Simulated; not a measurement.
# Y3HgTe3: one candidate structure

Aim: relax Y3HgTe3 from this start, Ca3PCl3 type (Pm-3m, No. 221), and see where it ends.

Program: an electronic-structure code. Level of theory: DFT PBE, scalar-relativistic, plane waves, PAW. These are calculated values, not measurements.

### Step 1. The system as given

It takes space group Pm-3m (No. 221, cubic). The conventional cell has a = 5.993 Å, b = 5.993 Å, c = 5.993 Å, α = 90.00°, β = 90.00°, γ = 90.00°. Y (site symmetry 4/mmm) has 2 Hg at 3.00 Å and 4 Te at 3.00 Å in its first shell of neighbours. Hg (site symmetry m-3m) is surrounded by 6 Y at 3.00 Å. Te (site symmetry 4/mmm) has 4 Y at 3.00 Å in its first shell of neighbours.

Coordinates:

```
Y Hg Te
1.0
     5.99290    0.00000    0.00000
     0.00000    5.99290    0.00000
     0.00000    0.00000    5.99290
Y Hg Te
3 1 3
Direct
  0.50000 0.00000 0.00000
  0.00000 0.50000 0.00000
  0.00000 0.00000 0.50000
  0.00000 0.00000 0.00000
  0.00000 0.50000 0.50000
  0.50000 0.00000 0.50000
  0.50000 0.50000 0.00000
```

### Step 2. A first look at the start

Input file input.yaml:

```yaml
crystal:
  lattice:
    - [5.9929021771, 0.0, 0.0]
    - [0.0, 5.9929021771, 0.0]
    - [0.0, 0.0, 5.9929021771]
  atoms:
    - { symbol: "Y", position: [0.5, 0.0, 0.0] }
    - { symbol: "Y", position: [0.0, 0.5, 0.0] }
    - { symbol: "Y", position: [0.0, 0.0, 0.5] }
    - { symbol: Hg, position: [0.0, 0.0, 0.0] }
    - { symbol: Te, position: [0.0, 0.5, 0.5] }
    - { symbol: Te, position: [0.5, 0.0, 0.5] }
    - { symbol: Te, position: [0.5, 0.5, 0.0] }
basis:
  ecutwfc: 420
kpoints:
  mp_grid: { grid: [4, 4, 4] }
hamiltonian:
  xc: pbe
scf:
  occupations: { method: gaussian, width: 0.1 }
  lower_state_search: "off"
output:
  forces: true
  stress: true
  eigenvalues: true
```

Run with:

```bash
dft run input.yaml --threads 1 --pin off --max-ram 2560MiB --backend cpu --events-out ev --progress --plain --runs-dir out
```

What it wrote, cut to the lines that bear on the results:

```text
[...]
SCF converged after 8 iterations
Free energy (F): -46305.816734 eV
[...]
E sigma→0 (E₀):  -46305.801118 eV
Entropy (-TS):   -0.031232 eV (-4.462 meV/atom)
Fermi energy:    9.720804 eV
[...]
--- Forces (eV/Å), atoms counted from 1 ---
  atom   1  Y     -0.00000000    -0.00000000     0.00000000
  atom   2  Y     -0.00000000     0.00000000    -0.00000000
  atom   3  Y      0.00000000     0.00000000     0.00000000
  atom   4  Hg    -0.00000000    -0.00000000     0.00000000
  atom   5  Te     0.00000000    -0.00000000     0.00000000
  atom   6  Te     0.00000000    -0.00000000     0.00000000
  atom   7  Te     0.00000000    -0.00000000     0.00000000
[...]
--- Stress (GPa, compression-positive) ---
        3.850104      -0.000000       0.000000
       -0.000000       3.850104       0.000000
       -0.000000       0.000000       3.850104
  P = ⅓ Tr σ = 3.8501 GPa (38.501 kbar)
--- Band table (eV; the first three rows and the last of 10) ---
[...]
```

Run time: 7.2 s. Hardware: 1 thread of Arm Neoverse V2, shared host; peak memory 0.51 GiB.

The probe gives pressure 3.9 GPa, largest force 0.00 eV/Å, gap on this mesh none (metal). By this gap the next run takes a mesh of 6×6×6.

(Part 1 of 3 ends here.)
